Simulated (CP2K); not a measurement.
**BSiN2H5 (SMILES N[SiH]1BN1) at revPBE-D3(BJ)/TZV2P-MOLOPT-PBE-GTH (core potential)**

What is the energy change on altering one bond length of BSiN2H5 at revPBE-D3(BJ)/TZV2P-MOLOPT-PBE-GTH (core potential)? 

The calculation is run with CP2K 2026.2.

**1. The system as given**

BSiN2H5: 9 atoms, total charge 0, spin state singlet. As SMILES, `N[SiH]1BN1`. The coordinates come from a PBE0-D4/def2-TZVP relaxation. This is one conformer, not always the lowest.

Bond lengths: N1–Si2 1.702 Å, Si2–B3 1.914 Å, Si2–N4 1.755 Å, B3–N4 1.389 Å, N1–H5 1.006 Å, N1–H6 1.005 Å, Si2–H7 1.482 Å, B3–H8 1.190 Å, N4–H9 1.011 Å. Some angles: N1–Si2–B3 127.2°, N1–Si2–N4 121.8°, B3–Si2–N4 44.2°, Si2–B3–N4 61.8°, Si2–N4–B3 74.0°, N1–Si2–H7 105.5°, B3–Si2–H7 127.1°, N4–Si2–H7 113.4°, Si2–N1–H5 122.6°, Si2–N1–H6 123.2°.

**2. The energy at revPBE-D3(BJ)/TZV2P-MOLOPT-PBE-GTH (core potential)**

molecule.inp

```
&GLOBAL
  PROJECT_NAME molecule
  RUN_TYPE ENERGY
  PRINT_LEVEL MEDIUM
&END GLOBAL

&FORCE_EVAL
  METHOD QUICKSTEP
  &DFT
    BASIS_SET_FILE_NAME BASIS_MOLOPT_UZH
    POTENTIAL_FILE_NAME POTENTIAL_UZH
    &QS
      METHOD GPW
      EPS_DEFAULT 1.0E-10
    &END QS
    &MGRID
      CUTOFF 400
      REL_CUTOFF 50
      NGRIDS 4
    &END MGRID
    &POISSON
      PERIODIC NONE
      POISSON_SOLVER MULTIPOLE
    &END POISSON
    &SCF
      SCF_GUESS ATOMIC
      EPS_SCF 1.0E-06
      MAX_SCF 80
      ADDED_MOS 3
      &DIAGONALIZATION
        ALGORITHM STANDARD
      &END DIAGONALIZATION
      &MIXING
        METHOD BROYDEN_MIXING
        ALPHA 0.2
        NBUFFER 8
      &END MIXING
    &END SCF
    &XC
      &XC_FUNCTIONAL
        &PBE
          PARAMETRIZATION REVPBE
        &END PBE
      &END XC_FUNCTIONAL
      &VDW_POTENTIAL
        POTENTIAL_TYPE PAIR_POTENTIAL
        &PAIR_POTENTIAL
          TYPE DFTD3(BJ)
          PARAMETER_FILE_NAME dftd3.dat
          REFERENCE_FUNCTIONAL revPBE
          R_CUTOFF 15
        &END PAIR_POTENTIAL
      &END VDW_POTENTIAL
    &END XC
    &PRINT
      &MOMENTS
        PERIODIC F
        REFERENCE COM
        MAX_MOMENT 1
      &END MOMENTS
      &MO ON
        ENERGIES T
        OCCUPATION_NUMBERS T
        NDIGITS 6
        &EACH
          QS_SCF 0
        &END EACH
        ADD_LAST NUMERIC
      &END MO
      &HIRSHFELD OFF
      &END HIRSHFELD
    &END PRINT
  &END DFT
  &SUBSYS
    &CELL
      ABC 10 12.2 9.9
      PERIODIC NONE
    &END CELL
    &COORD
      N     -0.637800     1.588100     0.218200
      Si     0.258900     0.175500     0.530500
      B     -0.233900    -1.625800     0.110200
      N      0.650500    -0.971600    -0.738400
      H     -0.221300     2.503300     0.212900
      H     -1.561800     1.577300    -0.177300
      H      1.441200     0.620900     1.305200
      H     -0.741300    -2.702400     0.114400
      H      1.134000    -1.211600    -1.592900
    &END COORD
    &TOPOLOGY
      &CENTER_COORDINATES
      &END CENTER_COORDINATES
    &END TOPOLOGY
    &KIND N
      BASIS_SET TZV2P-MOLOPT-PBE-GTH-q5
      POTENTIAL GTH-PBE-q5
    &END KIND
    &KIND Si
      BASIS_SET TZV2P-MOLOPT-PBE-GTH-q4
      POTENTIAL GTH-PBE-q4
    &END KIND
    &KIND B
      BASIS_SET TZV2P-MOLOPT-PBE-GTH-q3
      POTENTIAL GTH-PBE-q3
    &END KIND
    &KIND H
      BASIS_SET TZV2P-MOLOPT-PBE-GTH-q1
      POTENTIAL GTH-PBE-q1
    &END KIND
  &END SUBSYS
&END FORCE_EVAL
```

Started as:

```bash
$ OMP_NUM_THREADS=1 cp2k.psmp molecule.inp > molecule.out
```

Output:

```text
CP2K| version string:                                       CP2K version 2026.2
[...]
 GLOBAL| Method name                                                        CP2K
[...]
 GLOBAL| Run type                                                         ENERGY
[...]
 DFT| Spin restricted Kohn-Sham (RKS) calculation                            RKS
 DFT| Multiplicity                                                             1
[...]
 DFT| Charge                                                                   0
[...]
 FUNCTIONAL| PBE:
[...]
 QS| Method:                                                                 GPW
[...]
 QS| Density cutoff [a.u.]:                                                200.0
[...]
 QS| Relative density cutoff [a.u.]:                                        25.0
[...]
                             - Atoms:                                          9
[...]
                             - Spherical basis functions:                    186
[...]
 Number of electrons:                                                         22
[...]
     1 NoMix/Diag. 0.20E+00    1.3     1.01029660       -29.2698361367 -2.93E+01
[...]
    31 Broy./Diag. 0.20E+00    1.7     0.00000058       -29.6913229922 -8.52E-07
  *** SCF run converged in    31 steps ***
[...]
  Overlap energy of the core charge distribution:               0.00000334949802
  Self energy of the core charge distribution:                -73.03933850701939
  Core Hamiltonian energy:                                     21.58078794514818
  Hartree energy:                                              31.02107505462259
  Exchange-correlation energy:                                 -9.23864635952550
  Dispersion energy:                                           -0.01520447491574
  Total energy:                                               -29.69132299219183
[...]
                     Mulliken Population Analysis
 #  Atom  Element  Kind  Atomic population                           Net charge
       1     N        1          5.280747                             -0.280747
       2     Si       2          3.510753                              0.489247
       3     B        3          2.760073                              0.239927
       4     N        1          5.454388                             -0.454388
       5     H        4          0.933200                              0.066800
       6     H        4          0.940782                              0.059218
       7     H        4          1.098530                             -0.098530
       8     H        4          1.004944                             -0.004944
       9     H        4          1.016585                             -0.016585
 # Total charge                             22.000000                 -0.000000
[...]
  Dipole moment [Debye]
    X=  0.1506968E+00 Y=  0.1361162E+01 Z= -0.1517087E+01  Total=      2.0437771
 ENERGY| Total FORCE_EVAL ( QS ) energy [hartree]            -29.691322992191832
[...]
```

Wall time 52 s (1 thread of Arm Neoverse V2, shared host); peak memory 1.6 GiB.

**3. The distorted shape at the same level**

job.inp

```
&GLOBAL
   PROJECT_NAME job
   RUN_TYPE ENERGY
   PRINT_LEVEL MEDIUM
&END GLOBAL
&FORCE_EVAL
   METHOD QUICKSTEP
   &DFT
      BASIS_SET_FILE_NAME BASIS_MOLOPT_UZH
      POTENTIAL_FILE_NAME POTENTIAL_UZH
      &QS
         METHOD GPW
         EPS_DEFAULT 1.0E-10
      &END QS
      &MGRID
         CUTOFF 400
         REL_CUTOFF 50
         NGRIDS 4
      &END MGRID
      &POISSON
         PERIODIC NONE
         POISSON_SOLVER MULTIPOLE
      &END POISSON
      &SCF
         SCF_GUESS ATOMIC
         EPS_SCF 1.0E-06
         MAX_SCF 100
         ADDED_MOS 5
         &DIAGONALIZATION
            ALGORITHM STANDARD
         &END DIAGONALIZATION
         &MIXING
            METHOD BROYDEN_MIXING
            ALPHA 0.3
            NBUFFER 8
         &END MIXING
      &END SCF
      &XC
         &XC_FUNCTIONAL
            &PBE
               PARAMETRIZATION REVPBE
            &END PBE
         &END XC_FUNCTIONAL
         &VDW_POTENTIAL
            POTENTIAL_TYPE PAIR_POTENTIAL
            &PAIR_POTENTIAL
               TYPE DFTD3(BJ)
               PARAMETER_FILE_NAME dftd3.dat
               REFERENCE_FUNCTIONAL revPBE
               R_CUTOFF 15
            &END PAIR_POTENTIAL
         &END VDW_POTENTIAL
      &END XC
      &PRINT
         &MOMENTS
            PERIODIC F
            REFERENCE COM
            MAX_MOMENT 1
         &END MOMENTS
         &MO ON
            ENERGIES T
            OCCUPATION_NUMBERS T
            NDIGITS 6
            &EACH
               QS_SCF 0
            &END EACH
            ADD_LAST NUMERIC
         &END MO
         &HIRSHFELD OFF
         &END HIRSHFELD
      &END PRINT
   &END DFT
   &SUBSYS
      &CELL
         ABC 10.5 12.9 9.9
         PERIODIC NONE
      &END CELL
      &COORD
         UNIT bohr
         N     -2.0525223     4.3357801     0.1172594
         Si     0.4892501     0.3316469     1.0024997
         B     -0.4420069    -3.0723167     0.2082478
         N      1.2292668    -1.8360579    -1.3953738
         H     -1.2654513     6.0652574     0.1072438
         H     -3.7986292     4.3153710    -0.6301273
         H      2.7234733     1.1733310     2.4664705
         H     -1.4008540    -5.1067959     0.2161847
         H      2.1429494    -2.2895922    -3.0101447
      &END COORD
      &TOPOLOGY
         &CENTER_COORDINATES
         &END CENTER_COORDINATES
      &END TOPOLOGY
      &KIND N
         BASIS_SET TZV2P-MOLOPT-PBE-GTH-q5
         POTENTIAL GTH-PBE-q5
      &END KIND
      &KIND Si
         BASIS_SET TZV2P-MOLOPT-PBE-GTH-q4
         POTENTIAL GTH-PBE-q4
      &END KIND
      &KIND B
         BASIS_SET TZV2P-MOLOPT-PBE-GTH-q3
         POTENTIAL GTH-PBE-q3
      &END KIND
      &KIND H
         BASIS_SET TZV2P-MOLOPT-PBE-GTH-q1
         POTENTIAL GTH-PBE-q1
      &END KIND
   &END SUBSYS
&END FORCE_EVAL
```

Started as:

```bash
$ OMP_NUM_THREADS=1 cp2k.psmp -i job.inp -o job.out
```

Output (excerpt; [...] marks lines left out):

```text
CP2K| version string:                                       CP2K version 2026.2
[...]
 GLOBAL| Method name                                                        CP2K
[...]
 GLOBAL| Run type                                                         ENERGY
[...]
 DFT| Spin restricted Kohn-Sham (RKS) calculation                            RKS
 DFT| Multiplicity                                                             1
[...]
 DFT| Charge                                                                   0
[...]
 FUNCTIONAL| PBE:
[...]
 QS| Method:                                                                 GPW
[...]
 QS| Density cutoff [a.u.]:                                                200.0
[...]
 QS| Relative density cutoff [a.u.]:                                        25.0
[...]
                             - Atoms:                                          9
[...]
                             - Spherical basis functions:                    186
[...]
 Number of electrons:                                                         22
[...]
     1 NoMix/Diag. 0.30E+00    1.4     1.01913490       -29.1014763603 -2.91E+01
[...]
    27 Broy./Diag. 0.30E+00    1.8     0.00000062       -29.5815943812 -3.54E-07
  *** SCF run converged in    27 steps ***
[...]
  Overlap energy of the core charge distribution:               0.00000334446629
  Self energy of the core charge distribution:                -73.03933850701939
  Core Hamiltonian energy:                                     21.15331399674106
  Hartree energy:                                              31.38877833581655
  Exchange-correlation energy:                                 -9.06969417181490
  Dispersion energy:                                           -0.01465737942115
  Total energy:                                               -29.58159438123154
[...]
                     Mulliken Population Analysis
 #  Atom  Element  Kind  Atomic population                           Net charge
       1     N        1          5.437800                             -0.437800
       2     Si       2          3.392853                              0.607147
       3     B        3          2.731785                              0.268215
[...]
  Dipole moment [Debye]
    X=  0.1880953E+01 Y= -0.1960768E+01 Z= -0.1126031E+01  Total=      2.9411806
 ENERGY| Total FORCE_EVAL ( QS ) energy [hartree]            -29.581594381231540
[...]
```

Wall time 48 s (1 thread of Arm Neoverse V2, shared host); peak memory 1.8 GiB.

**4. What came out**

At revPBE-D3(BJ)/TZV2P-MOLOPT-PBE-GTH (core potential):

```
                                                          quantity          value
                                         first shape: total energy   -29.69132 Eh
                                        first shape: dipole moment         2.04 D
                                          first shape: HOMO energy       -5.41 eV
                                          first shape: LUMO energy       -1.09 eV
                                        first shape: HOMO–LUMO gap        4.32 eV
                                    first shape: dispersion energy  -39.92 kJ/mol
                                     distorted shape: total energy   -29.58159 Eh
                                    distorted shape: dipole moment         2.94 D
                                      distorted shape: HOMO energy       -4.23 eV
                                      distorted shape: LUMO energy       -2.68 eV
                                    distorted shape: HOMO–LUMO gap        1.54 eV
                                distorted shape: dispersion energy  -38.48 kJ/mol
energy change with the N1–Si2 bond stretched from 1.702 to 2.553 Å       2.986 eV
```

With the N1–Si2 bond stretched from 1.702 to 2.553 Å the energy rises by 2.99 eV (288 kJ/mol). The first shape isn't relaxed at this level, so the change isn't measured from a minimum.
